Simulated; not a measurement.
# CaHCl: forces, levels, charges and fields

Aim: for CaHCl, a strained cell with displaced atoms, find the forces and stress that the distortion brings, and the levels of the distorted cell. The atoms and the cell stay fixed.

All numbers below are computed with an electronic-structure code (DFT, a composed functional ({exchange: {pbe: 0.82, b88: 0.18}, correlation: pbesol}), no spin polarisation, plane waves, PAW).

### Step 1. Geometry

Cell: a = 3.683 Å, b = 3.827 Å, c = 7.081 Å, α = 87.67°, β = 86.89°, γ = 91.40°. First neighbours, in Å: Ca1: 4 H at 2.04 to 2.22, 2 Cl at 2.80 to 2.81; Ca2: 4 H at 2.05 to 2.17, 4 Cl at 2.72 to 2.98; H3: 4 Ca at 2.05 to 2.22; H4: 4 Ca at 2.04 to 2.19; Cl5: 4 H at 2.71 to 2.98, 4 Ca at 2.72 to 2.98; Cl6: 4 Ca at 2.80 to 3.08, 2 H at 2.84 to 2.85.

Its coordinates follow in the input file.

The run starts from a saved solution of this cell (checkpoint.read), perhaps found on another mesh.

### Step 2. The run

input.yaml

```yaml
crystal:
  lattice:
    - [3.681567, -0.046903, 0.104142]
    - [-0.046903, 3.826122, 0.079892]
    - [0.185541, 0.142338, 7.077044]
  atoms:
    - { symbol: Ca, position: [0.013722, 0.480327, 0.141107] }
    - { symbol: Ca, position: [0.503679, 0.007574, 0.853016] }
    - { symbol: H, position: [0.006998, 0.006899, 0.999425] }
    - { symbol: H, position: [0.506565, 0.49895, 0.99445] }
    - { symbol: Cl, position: [0.99657, 0.490972, 0.694931] }
    - { symbol: Cl, position: [0.485976, 0.011248, 0.310094] }
kpoints:
  mp_grid: { grid: [5, 5, 3], shift: [0.5, 0.0, 0.5] }
magnetization:
  spin_polarized: false
scf:
  occupations: { method: gaussian, width: 0.0319 }
  lower_state_search: "off"
  max_iter: 200
hamiltonian:
  pseudopotentials: { kind: paw }
  xc: { exchange: { pbe: 0.82, b88: 0.18 }, correlation: pbesol }
basis:
  ecutwfc: 420
  fft_grid_basis: typed
output:
  forces: true
  stress: true
  eigenvalues: true
  bader: true
  populations: true
  elf: true
  write_potential: true
  volumetric_format: npy
  dos:
    e_range: [-12, 8]
    de: 0.05
    projected: { site_lists: { Ca: [Ca], Cl: [Cl], H: [H] } }
checkpoint:
  read: saved_state
```

The log of the run (excerpt; [...] marks lines left out):

```text
Warning: RAYON_NUM_THREADS=1 ignored (pool sized by the plan → 1); use --threads N
[...]
Pseudopotentials: kind: paw
Pseudopotential: Ca, paw, valence charge 10, recommended cutoff 420 eV (normal), Ca.paw
Pseudopotential: H, paw, valence charge 1, recommended cutoff 420 eV (normal), H.paw
Pseudopotential: Cl, paw, valence charge 7, recommended cutoff 420 eV (normal), Cl.paw
Functional definition: unnamed
[...]
Crystal: 6 atoms, lattice volume = 99.555 Å³
Basis set: ecut = 420 eV, 1939 PW (Γ), exchange–correlation on 50×54×96 points (8 copies of the dense FFT grid, shifted against one another)
Bands: 24, of which v1, the nominal top of the filled ones, is band 18 counted from 1 (17 counted from 0)
Symmetry: 1 space group operations
Space group: P1 (ITA 1), of the structure as read, at distance tolerance 4.6e-5 Å
k-points: 38 of 75 (time reversal used)
[...]
SCF iter   1: F=—  HF=-5848.900983 eV  |F-HF|=—  |Δ(HF+E_count)|=         —  Δρ=2.86e-4  dr2=9.72e-5  ethr=1.31e-6  ⟨swp⟩=2.8  Hψ=7390  notcnv=0
[...]
SCF iter   5: F=-5848.901181 eV  HF=-5848.901181 eV  |F-HF|=2.95e-8  |Δ(HF+E_count)|=   1.29e-6  Δρ=3.79e-6  dr2=7.04e-9  ethr=2.78e-10  ⟨swp⟩=10.4  Hψ=6412  notcnv=0
[...]
SCF converged after 5 iterations
Free energy (F): -5848.901181 eV
[...]
E sigma→0 (E₀):  -5848.901181 eV
Fermi energy:    7.061815 eV
[...]
--- Forces (eV/Å), atoms counted from 1 ---
  atom   1  Ca    -0.67780051     0.36864305     1.50974134
  atom   2  Ca     0.40386790    -0.12582544    -1.41599688
  atom   3  H     -0.22196409    -0.32356231     0.08132554
  atom   4  H      0.19984195     0.05486659     0.02965726
  atom   5  Cl     0.30435470     0.30850630    -0.46204202
  atom   6  Cl    -0.00830475    -0.28263251     0.25740805
[...]
--- Stress (GPa, compression-positive) ---
        8.240163       0.758057      -3.143440
        0.758057       4.301362      -1.349773
       -3.143440      -1.349773       7.380047
  P = ⅓ Tr σ = 6.6405 GPa (66.405 kbar)
--- Band table (eV; the first three rows and the last of 38) ---
  k-point 0: bands = ["-33.8271", "-33.7514", "-15.0607", "-14.9119", "-14.8806", "-14.7971", "-14.7179", "-14.7133", "-9.2752", "-8.9855", "0.6015", "2.4480", "2.7994", "2.9424", "3.1281", "3.1892", "3.7296", "4.2576", "9.3995", "9.7831", "9.9366", "10.0050", "10.8234", "10.9010"]
[...]
--- Löwdin populations: 6 sites ---
  site symbol       q [e]
     0     Ca      8.3529
     1     Ca      8.3484
     2      H      1.6986
     3      H      1.6986
     4     Cl      7.6858
     5     Cl      7.6871
  spilling = 0.014681 (of n_electrons = 36.000000)
--- Bader charges: 6 sites ---
  site symbol  charge [e]  shift [e]
     0     Ca      1.4547     0.0001
     1     Ca      1.4539     0.0001
     2      H     -0.6662     0.0002
     3      H     -0.6654     0.0002
     4     Cl     -0.7861     0.0000
     5     Cl     -0.7909     0.0000
  estimated error of the sums over rays = 3.1e-4 e
```

Run time: 41 s. Hardware: 1 thread of an Arm CPU, shared host; peak memory 0.34 GiB.

### Step 3. Forces and stress

The largest forces, with each atom's nearest neighbour:

```
atom  force (eV/Å)  nearest  distance (Å)             direction
 Ca1         1.695       H4          2.04          away from it
 Ca2         1.478       H3          2.05          away from it
 Cl5         0.633       H4          2.71          away from it
  H3         0.401      Ca2          2.05          away from it
 Cl6         0.382      Ca1          2.80  (others are as near)
  H4         0.209      Ca1          2.04          away from it
```

Diagonalising the stress gives 3.72, 4.92, 11.29 GPa, so P = 6.64 GPa (positive in compression).

### Step 4. Density of states

Counts of states in windows (eV from the Fermi level; tetrahedra), total and projected:

```
from    to  total  Ca s  Cl p   H s
-7.0  -6.0   0.81  0.14  0.35  0.26
-6.0  -5.0   2.99  0.26  2.16  0.46
-5.0  -4.0   7.20  0.06  6.45  0.43
-4.0  -3.0   3.38  0.01  1.63  1.50
-3.0  -2.0   1.62  0.03  0.88  0.62
-2.0  -1.0   0.00  0.00  0.00  0.00
-1.0   0.0   0.00  0.00  0.00  0.00
 0.0   1.0   0.00  0.00  0.00  0.00
 1.0   2.0   0.00  0.00  0.00  0.00
 2.0   3.0   3.88  0.50  0.07  0.01
```

### Step 5. How the electrons are shared

Gathered by element (positive charge: electrons given up):

```
element  atoms  Bader charge (e)  Bader volume (Å³)  Löwdin charge (e)
     Ca      2             +1.45       12.7 to 12.8              +1.65
      H      2             -0.67                7.5              -0.70
     Cl      2             -0.79       29.3 to 29.9              -0.69
```

The Löwdin projection spills 1.5 % of the electrons and depends on the orbitals chosen; where it disagrees with Bader's partition, neither is an observable.

### Step 6. Fields in real space

Maps in the plane spanned by a and c at height 0.480 along b (axes of the input's cell), one cell: a runs left to right (11 points from zero), c bottom to top (21 points), 87° apart. Inside the augmentation spheres the fields are the smooth ones.

Valence density. Ten steps from '0' (0.01 e/Å³) to '9' (6.91 e/Å³), finer at the low end (step k begins (100^(k/10) - 1)/99 of the way up):
```
11123554211
11112332211
33211122223
65421111345
77531112467
26642112466
46642112466
76531001356
55321000234
32210000012
11000000000
00000000000
00000000000
00000000000
32100000012
76410000146
98631111268
99742111369
99743332368
77534553236
33234664222
```

ELF. Ten even steps from '0' (0.00) to '9' (1.00):
```
00059999600
21017996111
76311331146
88741001578
78873004788
26885005885
37885005886
88874004788
88862001688
77630000257
43100000013
00000000000
00000000000
00000000000
43000000003
88500000058
88820000188
78830220288
88822993178
88518999127
32039999501
```

Atoms within 0.2 Å of the plane, in fractions of a and c: Ca at (0.01, 0.14), H at (0.51, 0.99), Cl at (1.00, 0.69).

Scans along the contacts give these minima of the density:

```
contact  length (Å)  minimum at (fraction)  density (e/Å³)   ELF
 Ca1–H4       2.040                   0.57           0.299  0.18
 Cl5–H4       2.711                   0.60           0.130  0.13
Cl5–Ca2       2.724                   0.55           0.198  0.08
```

### Step 7. Outcome

| quantity | value |
| --- | --- |
| largest force | 1.695 eV/Å on Ca1 |
| pressure | 6.6 GPa |
| gap (mesh) | 4.57 eV, direct |
| Bader charges | Ca +1.45, H -0.67, Cl -0.79 e |

There is a gap of 4.57 eV, direct at the points sampled. By Bader's partition Ca gives up most (+1.45 e) and Cl takes most (-0.79 e). At the density minimum between Ca and H (2.04 Å) the ELF is 0.18 and the density 0.30 e/Å³, a closed-shell (ionic or weak) contact. The atoms are not at rest: the largest force, 1.70 eV/Å, acts on Ca1.

Limits of this run: forces and stress of this functional can be off on datasets made for PBE.
